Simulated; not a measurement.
# Zn: one candidate structure

Aim: relax Zn from this start, simple hexagonal type (P6/mmm, No. 191), and see where it ends.

Program: an electronic-structure code. Level of theory: DFT PBE, scalar-relativistic, plane waves, PAW. These are calculated values, not measurements.

### 1 Starting point

The structure is hexagonal, space group P6/mmm (No. 191). Conventional cell: a = 2.671 Å, b = 2.671 Å, c = 2.496 Å, α = 90.00°, β = 90.00°, γ = 120.00°. Around Zn (site symmetry 6/mmm) lie 8 Zn at 2.50 to 2.67 Å.

Structure file:

```cif
data_structure
_symmetry_space_group_name_H-M 'P6/mmm'
_symmetry_Int_Tables_number 191
_cell_length_a 2.6709
_cell_length_b 2.6709
_cell_length_c 2.4956
_cell_angle_alpha 90.000
_cell_angle_beta 90.000
_cell_angle_gamma 120.000
_cell_volume 15.42
loop_
_atom_site_label
_atom_site_type_symbol
_atom_site_symmetry_multiplicity
_atom_site_Wyckoff_symbol
_atom_site_fract_x
_atom_site_fract_y
_atom_site_fract_z
_atom_site_occupancy
Zn1 Zn 1 a 0.00000 0.00000 0.00000 1
```

### 2 A first look at the start

The input, input.yaml:

```yaml
crystal:
  lattice:
    - [2.6709001415, 0.0, 0.0]
    - [-1.3354500708, 2.3130673735, 0.0]
    - [0.0, 0.0, 2.4956223197]
  atoms:
    - { symbol: Zn, position: [0.0, 0.0, 0.0] }
basis:
  ecutwfc: 420
kpoints:
  mp_grid: { grid: [9, 9, 8] }
hamiltonian:
  xc: pbe
scf:
  occupations: { method: gaussian, width: 0.1 }
  lower_state_search: "off"
output:
  forces: true
  stress: true
  eigenvalues: true
```

Log, cut to the lines that bear on the results:

```text
Warning: RAYON_NUM_THREADS=1 ignored (pool sized by the plan → 1); use --threads N
[...]
Pseudopotentials: kind: paw
Pseudopotential: Zn, paw, valence charge 12, recommended cutoff 420 eV (normal), Zn.paw
Functional definition: PBE
[...]
Crystal: 1 atoms, lattice volume = 15.418 Å³
Basis set: ecut = 420 eV, 315 PW (Γ), exchange–correlation on 36×36×36 points (8 copies of the dense FFT grid, shifted against one another)
Bands: 10, of which v1, the nominal top of the filled ones, is band 6 counted from 1 (5 counted from 0)
Symmetry: 24 space group operations
Space group: P6/mmm (ITA 191), of the structure as read, at distance tolerance 2.5e-5 Å
k-points: 60 of 648
[...]
SCF iter   1: F=—  HF=-3318.838949 eV  |F-HF|=—  |Δ(HF+E_count)|=         —  Δρ=5.17e-3  dr2=3.08e-3  ethr=1.77e-3  ⟨swp⟩=5.0  Hψ=3909  notcnv=0
[...]
SCF iter   7: F=-3318.837797 eV  HF=-3318.837798 eV  |F-HF|=2.63e-8  |Δ(HF+E_count)|=   7.23e-8  Δρ=1.63e-5  dr2=2.24e-8  ethr=8.33e-10  ⟨swp⟩=2.9  Hψ=2357  notcnv=0
[...]
SCF converged after 7 iterations
Free energy (F): -3318.837797 eV
[...]
E sigma→0 (E₀):  -3318.837112 eV
Entropy (-TS):   -0.001370 eV (-1.370 meV/atom)
Fermi energy:    11.025687 eV
[...]
--- Forces (eV/Å), atoms counted from 1 ---
  atom   1  Zn     0.00000000    -0.00000000     0.00000000
[...]
--- Stress (GPa, compression-positive) ---
        4.454397       0.000000       0.000000
       -0.000000       4.454397       0.000000
        0.000000       0.000000      12.047995
  P = ⅓ Tr σ = 6.9856 GPa (69.856 kbar)
--- Band table (eV; the first three rows and the last of 60) ---
  k-point 0: bands = ["0.5424", "2.3648", "3.1397", "3.1397", "3.8498", "3.8498", "24.1044", "27.4719", "27.4719", "27.4935"]
[...]
```

Wall time 1.2 s (1 thread of an x86-64 CPU, shared host); peak memory 0.41 GiB.

The probe gives pressure 7.0 GPa, largest force 0.00 eV/Å, gap on this mesh none (metal). Stress or forces are large, so a loose relaxation on a coarse mesh comes first.

### 3 A loose first relaxation

Changes to input.yaml since step 2:

```diff
@@ -10,3 +10,3 @@
 kpoints:
-  mp_grid: { grid: [9, 9, 8] }
+  mp_grid: { grid: [9, 9, 6] }
 hamiltonian:
@@ -20 +20,6 @@
   eigenvalues: true
+relax:
+  adjacent_minimum: "off"
+  f_tol: 0.04
+  max_steps: 70
+  cell: { stress_tol: 0.4 }
```

Log:

```text
Warning: RAYON_NUM_THREADS=1 ignored (pool sized by the plan → 1); use --threads N
Engine: dft, x86_64-unknown-linux-gnu
Pseudopotentials: kind: paw
Pseudopotential: Zn, paw, valence charge 12, recommended cutoff 420 eV (normal), Zn.paw
Functional definition: PBE
  parameter kappa = 0.804
  parameter beta = 0.06672455060314922
  exchange = pbe_x(kappa = kappa, mu = beta*pi^2/3)
  correlation = pbe_c(beta = beta)
Crystal: 1 atoms, lattice volume = 15.418 Å³
Basis set: ecut = 420 eV, 315 PW (Γ), exchange–correlation on 36×36×36 points (8 copies of the dense FFT grid, shifted against one another)
Bands: 10, of which v1, the nominal top of the filled ones, is band 6 counted from 1 (5 counted from 0)
Symmetry: 24 space group operations
Space group: P6/mmm (ITA 191), of the structure as read, at distance tolerance 2.5e-5 Å
k-points: 48 of 486
Non-local potential: Zn, projectors of the file, l = 0: 2, l = 1: 2, l = 2: 3, l = 3: 1
PAW form: soft (Blöchl's): semilocal exchange-correlation on the pseudo side does not see the compensation charge
PAW one-centre angular grid: Zn, 590 points (default); XC on 64 Gauss nodes
Initial density: superposition of atomic densities (neutral atoms: chi_scale 0, normalization atom), corrected by the library's trained network
Initial wavefunctions: pseudopotential atomic-orbital guess
Functional: x = pbe(κ = 0.804, μ = 0.2195149727645171), c = pbe(β = 0.06672455060314922)
SCF iter   1: F=—  HF=-3318.834013 eV  |F-HF|=—  |Δ(HF+E_count)|=         —  Δρ=5.52e-3  dr2=3.89e-3  ethr=1.77e-3  ⟨swp⟩=4.9  Hψ=3128  notcnv=0
preconditioner: auto → none  [metal: Δε(μ)=0.073 eV  Ē_g=17.391 eV  σ=0.100 eV  W_gap=0.39  n_scr=2 (ndim 8)  ℏωp=32.8 eV  f_vac=0.000  D(μ)=0.40/eV (n_scr^D=0)  sad-step TF]
SCF iter   2: F=—  HF=-3318.833252 eV  |F-HF|=—  |Δ(HF+E_count)|=   7.61e-4  Δρ=2.69e-3  dr2=1.14e-3  ethr=3.24e-5  ⟨swp⟩=2.3  Hψ=1134  notcnv=0
SCF iter   3: F=—  HF=-3318.832751 eV  |F-HF|=—  |Δ(HF+E_count)|=   5.01e-4  Δρ=1.24e-3  dr2=2.35e-4  ethr=9.53e-6  ⟨swp⟩=2.1  Hψ=733  notcnv=0
SCF iter   4: F=—  HF=-3318.832690 eV  |F-HF|=—  |Δ(HF+E_count)|=   6.09e-5  Δρ=5.25e-4  dr2=3.77e-5  ethr=1.96e-6  ⟨swp⟩=1.1  Hψ=485  notcnv=0
SCF iter   5: F=—  HF=-3318.832678 eV  |F-HF|=—  |Δ(HF+E_count)|=   1.18e-5  Δρ=6.62e-5  dr2=7.28e-7  ethr=3.14e-7  ⟨swp⟩=2.3  Hψ=760  notcnv=0
SCF iter   6: F=-3318.832678 eV  HF=-3318.832678 eV  |F-HF|=2.61e-8  |Δ(HF+E_count)|=   1.63e-7  Δρ=1.57e-5  dr2=2.21e-8  ethr=8.33e-10  ⟨swp⟩=5.9  Hψ=2454  notcnv=0
SCF 1 converged in 6 iterations: F = -3318.832678 eV  dr2 = 2.21e-8
relax step   1: F+E_penalty+E_count = -3318.83267800 eV  Δ(F+E_penalty+E_count) = +0.000e0 eV  max|allowed force component| = 0.000e0 eV/Å  Δτ_max = 0.0000 Å  P = +6.940 GPa  Ω = 15.418 Å³  (6 SCF iters, dr2 threshold 1.00e-7 eV, accepted)
Crystal: 1 atoms, lattice volume = 16.197 Å³
Initial density: handed on by an earlier stage of this run
Initial wavefunctions: those handed on with the density
iter 1 solved again at ethr=2.71e-5 eV; its pass at ethr=3.10e-3 eV (dr2=3.25e-3 eV) is discarded
SCF iter   1: F=—  HF=-3318.872231 eV  |F-HF|=—  |Δ(HF+E_count)|=         —  Δρ=5.04e-3  dr2=3.36e-3  ethr=2.71e-5  ⟨swp⟩=1.3  Hψ=4707  notcnv=0
preconditioner: auto → none  [metal: Δε(μ)=0.079 eV  Ē_g=16.966 eV  σ=0.100 eV  W_gap=0.42  n_scr=2 (ndim 8)  ℏωp=32.0 eV  f_vac=0.000  D(μ)=0.37/eV (n_scr^D=0)]
SCF iter   2: F=—  HF=-3318.871412 eV  |F-HF|=—  |Δ(HF+E_count)|=   8.19e-4  Δρ=2.04e-3  dr2=3.55e-4  ethr=2.71e-5  ⟨swp⟩=2.0  Hψ=789  notcnv=0
SCF iter   3: F=—  HF=-3318.871141 eV  |F-HF|=—  |Δ(HF+E_count)|=   2.71e-4  Δρ=8.43e-4  dr2=1.05e-4  ethr=2.96e-6  ⟨swp⟩=2.0  Hψ=760  notcnv=0
SCF iter   4: F=—  HF=-3318.871109 eV  |F-HF|=—  |Δ(HF+E_count)|=   3.23e-5  Δρ=2.14e-4  dr2=6.82e-6  ethr=8.79e-7  ⟨swp⟩=1.4  Hψ=550  notcnv=0
SCF iter   5: F=—  HF=-3318.871105 eV  |F-HF|=—  |Δ(HF+E_count)|=   3.47e-6  Δρ=2.63e-5  dr2=4.95e-8  ethr=8.33e-10  ⟨swp⟩=4.4  Hψ=2847  notcnv=0
SCF iter   6: F=-3318.871105 eV  HF=-3318.871105 eV  |F-HF|=5.82e-10  |Δ(HF+E_count)|=   1.03e-8  Δρ=2.83e-6  dr2=1.36e-9  ethr=4.13e-10  ⟨swp⟩=3.0  Hψ=1836  notcnv=0
SCF 2 converged in 6 iterations: F = -3318.871105 eV  dr2 = 1.36e-9
relax step   2: F+E_penalty+E_count = -3318.87110518 eV  Δ(F+E_penalty+E_count) = -3.843e-2 eV  max|allowed force component| = 0.000e0 eV/Å  Δτ_max = 0.0000 Å  P = +2.829 GPa  Ω = 16.197 Å³  energy of the carried Pulay correction = -5.047e-4 eV  (6 SCF iters, dr2 threshold 1.00e-7 eV, accepted)
Crystal: 1 atoms, lattice volume = 16.796 Å³
Basis set: ecut = 420 eV, 339 PW (Γ), exchange–correlation on 36×36×36 points (8 copies of the dense FFT grid, shifted against one another)
iter 1 solved again at ethr=4.01e-5 eV; its pass at ethr=3.10e-3 eV (dr2=4.81e-3 eV) is discarded
SCF iter   1: F=—  HF=-3318.903546 eV  |F-HF|=—  |Δ(HF+E_count)|=         —  Δρ=4.77e-3  dr2=4.98e-3  ethr=4.01e-5  ⟨swp⟩=1.4  Hψ=4875  notcnv=0
preconditioner: auto → none  [metal: Δε(μ)=0.094 eV  Ē_g=16.649 eV  σ=0.100 eV  W_gap=0.46  n_scr=2 (ndim 8)  ℏωp=31.4 eV  f_vac=0.000  D(μ)=0.46/eV (n_scr^D=0)]
SCF iter   2: F=—  HF=-3318.902236 eV  |F-HF|=—  |Δ(HF+E_count)|=   1.31e-3  Δρ=2.04e-3  dr2=7.28e-4  ethr=4.01e-5  ⟨swp⟩=2.1  Hψ=731  notcnv=0
SCF iter   3: F=—  HF=-3318.902115 eV  |F-HF|=—  |Δ(HF+E_count)|=   1.21e-4  Δρ=1.67e-3  dr2=2.86e-4  ethr=6.07e-6  ⟨swp⟩=2.0  Hψ=751  notcnv=0
SCF iter   4: F=—  HF=-3318.901976 eV  |F-HF|=—  |Δ(HF+E_count)|=   1.39e-4  Δρ=1.60e-4  dr2=1.53e-6  ethr=2.39e-6  ⟨swp⟩=2.0  Hψ=739  notcnv=0
SCF iter   5: F=—  HF=-3318.901977 eV  |F-HF|=—  |Δ(HF+E_count)|=   8.81e-7  Δρ=2.09e-5  dr2=5.04e-8  ethr=8.33e-10  ⟨swp⟩=5.2  Hψ=3141  notcnv=0
SCF iter   6: F=-3318.901977 eV  HF=-3318.901977 eV  |F-HF|=2.23e-10  |Δ(HF+E_count)|=   9.95e-9  Δρ=1.74e-6  dr2=2.77e-10  ethr=4.20e-10  ⟨swp⟩=2.9  Hψ=1885  notcnv=0
SCF 3 converged in 6 iterations: F = -3318.901977 eV  dr2 = 2.77e-10
relax step   3: F+E_penalty+E_count = -3318.90197662 eV  Δ(F+E_penalty+E_count) = -3.087e-2 eV  max|allowed force component| = 0.000e0 eV/Å  Δτ_max = 0.0000 Å  P = +0.468 GPa  Ω = 16.796 Å³  energy of the carried Pulay correction = -9.060e-4 eV  (6 SCF iters, dr2 threshold 1.00e-7 eV, accepted)
Crystal: 1 atoms, lattice volume = 16.862 Å³
iter 1 solved again at ethr=1.66e-5 eV; its pass at ethr=3.10e-3 eV (dr2=1.99e-3 eV) is discarded
SCF iter   1: F=—  HF=-3318.906190 eV  |F-HF|=—  |Δ(HF+E_count)|=         —  Δρ=3.22e-3  dr2=2.07e-3  ethr=1.66e-5  ⟨swp⟩=2.0  Hψ=5049  notcnv=0
preconditioner: auto → none  [insulator: Δε(μ)=0.179 eV  Ē_g=16.611 eV  σ=0.100 eV  W_gap=0.78  n_scr=2 (ndim 8)  ℏωp=31.3 eV  f_vac=0.000  D(μ)=0.40/eV (n_scr^D=0)  ε∞_Penn≈4.6]
SCF iter   2: F=—  HF=-3318.905653 eV  |F-HF|=—  |Δ(HF+E_count)|=   5.38e-4  Δρ=1.32e-3  dr2=3.22e-4  ethr=1.66e-5  ⟨swp⟩=2.0  Hψ=743  notcnv=0
SCF iter   3: F=—  HF=-3318.905622 eV  |F-HF|=—  |Δ(HF+E_count)|=   3.06e-5  Δρ=1.19e-3  dr2=1.35e-4  ethr=2.68e-6  ⟨swp⟩=2.0  Hψ=756  notcnv=0
SCF iter   4: F=—  HF=-3318.905554 eV  |F-HF|=—  |Δ(HF+E_count)|=   6.78e-5  Δρ=1.14e-4  dr2=7.29e-7  ethr=1.13e-6  ⟨swp⟩=2.0  Hψ=731  notcnv=0
SCF iter   5: F=—  HF=-3318.905542 eV  |F-HF|=—  |Δ(HF+E_count)|=   1.17e-5  Δρ=1.89e-5  dr2=4.47e-8  ethr=8.33e-10  ⟨swp⟩=7.4  Hψ=3002  notcnv=0
SCF iter   6: F=-3318.905542 eV  HF=-3318.905542 eV  |F-HF|=1.14e-9  |Δ(HF+E_count)|=   1.01e-8  Δρ=7.85e-6  dr2=6.16e-9  ethr=3.72e-10  ⟨swp⟩=3.0  Hψ=1706  notcnv=0
SCF 4 converged in 6 iterations: F = -3318.905542 eV  dr2 = 6.16e-9
relax step   4: F+E_penalty+E_count = -3318.90554244 eV  Δ(F+E_penalty+E_count) = -3.566e-3 eV  max|allowed force component| = 0.000e0 eV/Å  Δτ_max = 0.0000 Å  P = +0.917 GPa  Ω = 16.862 Å³  energy of the carried Pulay correction = -1.002e-3 eV  (6 SCF iters, dr2 threshold 1.00e-7 eV, accepted)
Crystal: 1 atoms, lattice volume = 16.966 Å³
iter 1 solved again at ethr=4.18e-6 eV; its pass at ethr=3.10e-3 eV (dr2=5.01e-4 eV) is discarded
SCF iter   1: F=—  HF=-3318.909917 eV  |F-HF|=—  |Δ(HF+E_count)|=         —  Δρ=1.77e-3  dr2=4.63e-4  ethr=4.18e-6  ⟨swp⟩=2.1  Hψ=4868  notcnv=0
preconditioner: auto → none  [insulator: Δε(μ)=0.189 eV  Ē_g=16.564 eV  σ=0.100 eV  W_gap=0.81  n_scr=2 (ndim 8)  ℏωp=31.2 eV  f_vac=0.000  D(μ)=0.20/eV (n_scr^D=0)  ε∞_Penn≈4.6]
SCF iter   2: F=—  HF=-3318.909810 eV  |F-HF|=—  |Δ(HF+E_count)|=   1.07e-4  Δρ=7.23e-4  dr2=6.88e-5  ethr=3.86e-6  ⟨swp⟩=2.0  Hψ=710  notcnv=0
SCF iter   3: F=—  HF=-3318.909778 eV  |F-HF|=—  |Δ(HF+E_count)|=   3.28e-5  Δρ=4.44e-4  dr2=2.34e-5  ethr=5.73e-7  ⟨swp⟩=2.0  Hψ=756  notcnv=0
SCF iter   4: F=—  HF=-3318.909770 eV  |F-HF|=—  |Δ(HF+E_count)|=   7.57e-6  Δρ=4.71e-5  dr2=1.17e-7  ethr=1.95e-7  ⟨swp⟩=2.1  Hψ=718  notcnv=0
SCF iter   5: F=-3318.909770 eV  HF=-3318.909770 eV  |F-HF|=2.06e-9  |Δ(HF+E_count)|=   5.35e-8  Δρ=7.89e-6  dr2=6.50e-9  ethr=8.33e-10  ⟨swp⟩=6.6  Hψ=2805  notcnv=0
SCF 5 converged in 5 iterations: F = -3318.909770 eV  dr2 = 6.50e-9
relax step   5: F+E_penalty+E_count = -3318.90976999 eV  Δ(F+E_penalty+E_count) = -4.228e-3 eV  max|allowed force component| = 0.000e0 eV/Å  Δτ_max = 0.0000 Å  P = +0.136 GPa  Ω = 16.966 Å³  energy of the carried Pulay correction = -1.041e-3 eV  (5 SCF iters, dr2 threshold 1.00e-7 eV, accepted)
Basis set: ecut = 420 eV, 339 PW (Γ), exchange–correlation on 36×36×40 points (8 copies of the dense FFT grid, shifted against one another)
Initial wavefunctions: pseudopotential atomic-orbital guess (no wavefunctions were taken with the density)
iter 1 solved again at ethr=1.47e-6 eV; its pass at ethr=3.10e-3 eV (dr2=1.77e-4 eV) is discarded
SCF iter   1: F=—  HF=-3318.909137 eV  |F-HF|=—  |Δ(HF+E_count)|=         —  Δρ=1.58e-3  dr2=1.17e-5  ethr=1.47e-6  ⟨swp⟩=2.1  Hψ=4200  notcnv=0
preconditioner: auto → none  [insulator: Δε(μ)=0.193 eV  Ē_g=16.547 eV  σ=0.100 eV  W_gap=0.82  n_scr=2 (ndim 8)  ℏωp=31.2 eV  f_vac=0.000  D(μ)=0.20/eV (n_scr^D=0)  ε∞_Penn≈4.6]
SCF iter   2: F=—  HF=-3318.910792 eV  |F-HF|=—  |Δ(HF+E_count)|=   1.65e-3  Δρ=7.92e-4  dr2=2.95e-6  ethr=9.74e-8  ⟨swp⟩=1.9  Hψ=570  notcnv=0
SCF iter   3: F=—  HF=-3318.911279 eV  |F-HF|=—  |Δ(HF+E_count)|=   4.88e-4  Δρ=1.87e-4  dr2=1.61e-6  ethr=2.45e-8  ⟨swp⟩=2.0  Hψ=763  notcnv=0
SCF iter   4: F=—  HF=-3318.911293 eV  |F-HF|=—  |Δ(HF+E_count)|=   1.32e-5  Δρ=2.41e-5  dr2=6.23e-9  ethr=1.34e-8  ⟨swp⟩=2.0  Hψ=733  notcnv=0
SCF iter   5: F=-3318.911293 eV  HF=-3318.911293 eV  |F-HF|=1.64e-11  |Δ(HF+E_count)|=   4.50e-7  Δρ=1.29e-6  dr2=2.22e-10  ethr=5.33e-12  ⟨swp⟩=4.6  Hψ=1643  notcnv=0
SCF 6 converged in 5 iterations: F = -3318.911293 eV  dr2 = 2.22e-10
relax step   6: F+E_penalty+E_count = -3318.91129300 eV  Δ(F+E_penalty+E_count) = -1.523e-3 eV  max|allowed force component| = 0.000e0 eV/Å  Δτ_max = 0.0000 Å  P = +0.249 GPa  Ω = 16.966 Å³  stress off target by 3.23e-1 GPa  SCF on the basis re-selected at this cell (its energy is not comparable with the rows above)  (5 SCF iters)
basis re-selected at this cell: Δ(F+E_penalty+E_count) = -1.523e-3 eV, ΔP = +0.114 GPa vs the last step (what re-selecting the basis moved, of the pressure what is left beyond the Pulay correction that the steps carried, after the strain that the cell walked since its last selection, with what the two solves' SCF thresholds leave and, on support functions, any second-order correction that the steps lacked; it is no measure of the basis error at this ecutwfc). The dense FFT grid was sized anew with the basis: this SCF ran on 18×18×20 points, the steps before it on 18×18×18, so part of this shift can come from that change (see relax.cell in the input reference). This SCF's stress stands 3.23e-1 GPa from its target on what of the cell is left free (relax.cell.stress_tol is 4.00e-1 GPa) and its largest allowed force component is 0.00e0 eV/Å (relax.f_tol is 4.00e-2 eV/Å): within both
SCF converged after 5 iterations
Free energy (F): -3318.911293 eV
Harris-Foulkes:  -3318.911293 eV  (|F-HF|=1.64e-11)
Internal energy: -3318.910302 eV  (E = F + TS)
E sigma→0 (E₀):  -3318.910797 eV
Entropy (-TS):   -0.000991 eV (-0.991 meV/atom)
Fermi energy:    9.446102 eV
--- Per-component energies (eV) ---
  E_band       = 31.952039
  E_kinetic    = 130.631420
  E_local      = -1633.231164  (includes V_loc(G=0)·N_el)
  E_nonlocal   = 610.402140
  E_hartree    = 683.811861
  E_xc         = -137.437533
  E_vxc        = -52.184084  (∫ρ·V_xc dr)
  E_paw        = -1824.521073  (= ΣΔE_a)
  E_vpaw       = -391.290207  (= ΣTr[D̂ρ^β])
  E_aug_tail   = -0.000366  (compensation charges beyond the density's cutoff)
  E_ewald      = -1148.565587
  E_smearing   = -0.000991  (= −TS)
  E_closure    = -0.000000  (closes the sum)
  Σ components = -3318.911293   (vs F -3318.911293, Δ=0.00e0)
--- Forces (eV/Å), atoms counted from 1 ---
  atom   1  Zn    -0.00000000     0.00000000     0.00000000
  max |Σ_I F_I| component: 1.64e-32 eV/Å
--- Stress (GPa, compression-positive) ---
        0.323164      -0.000000      -0.000000
       -0.000000       0.323164      -0.000000
       -0.000000      -0.000000       0.101786
  P = ⅓ Tr σ = 0.2494 GPa (2.494 kbar)
--- Band table (eV; the first three rows and the last of 48) ---
  k-point 0: bands = ["-0.1652", "1.4451", "1.9722", "1.9722", "2.5475", "2.5475", "18.6837", "22.4635", "27.3158", "27.3158"]
  k-point 1: bands = ["0.2731", "1.6561", "1.9833", "1.9833", "2.5000", "2.5000", "14.3726", "27.5341", "27.9669", "27.9669"]
  k-point 2: bands = ["0.9532", "2.0054", "2.0054", "2.4064", "2.4064", "2.8441", "9.5265", "29.7590", "29.7590", "30.5257"]
  k-point 47: bands = ["1.7813", "1.7813", "2.0974", "2.0974", "2.6490", "13.6475", "13.6475", "13.8137", "15.5055", "17.9401"]
--- Relaxed structure (5 steps of the walk, 5 accepted, 1 SCFs on fresh bases) ---
  F+E_penalty+E_count = -3318.91129300 eV   max|allowed force component| = 0.000e0 eV/Å   (the final SCF, on the basis selected at the relaxed cell)
  cell:  # Å, volume = 16.9657 Å³
    - [2.6537209242443085, 2.86817762456771e-11, 0.0]
    - [-1.3268604621469935, 2.29818973493555, 0.0]
    - [0.0, 0.0, 2.781824242859243]
  atoms:
    - { symbol: Zn, position: [0.0, 0.0, 0.0] }
```

Wall time 7.2 s (1 thread of an x86-64 CPU, shared host); peak memory 0.41 GiB.

The steps of the relaxation:

```
step  E - E(step 1) (eV/cell)  largest force component (eV/Å)  pressure (GPa)  volume (Å³)
   1                   0.0000                          0.0000            6.94        15.42
   2                  -0.0384                          0.0000            2.83        16.20
   3                  -0.0693                          0.0000            0.47        16.80
   4                  -0.0729                          0.0000            0.92        16.86
   5                  -0.0771                          0.0000            0.14        16.97
   6                  -0.0786                          0.0000            0.25        16.97
```

Step 1 is the start. Step 6 repeats the geometry before it on a plane-wave basis chosen anew for that cell, so its energy need not be comparable with the rows above.

|  | before | after | change |
| --- | --- | --- | --- |
| a (Å) | 2.671 | 2.654 | -0.6 % |
| b (Å) | 2.671 | 2.654 | -0.6 % |
| c (Å) | 2.496 | 2.782 | +11.5 % |
| volume (Å³/atom) | 15.42 | 16.97 | +10.0 % |
| shortest distance (Å) | 2.496 | 2.654 | +6.3 % |
| space group (0.01 Å) | P6/mmm | P6/mmm | same |

The run keeps the 24 symmetry operations of the start, so it could not have lowered the symmetry.

[end of part 1 of 2]
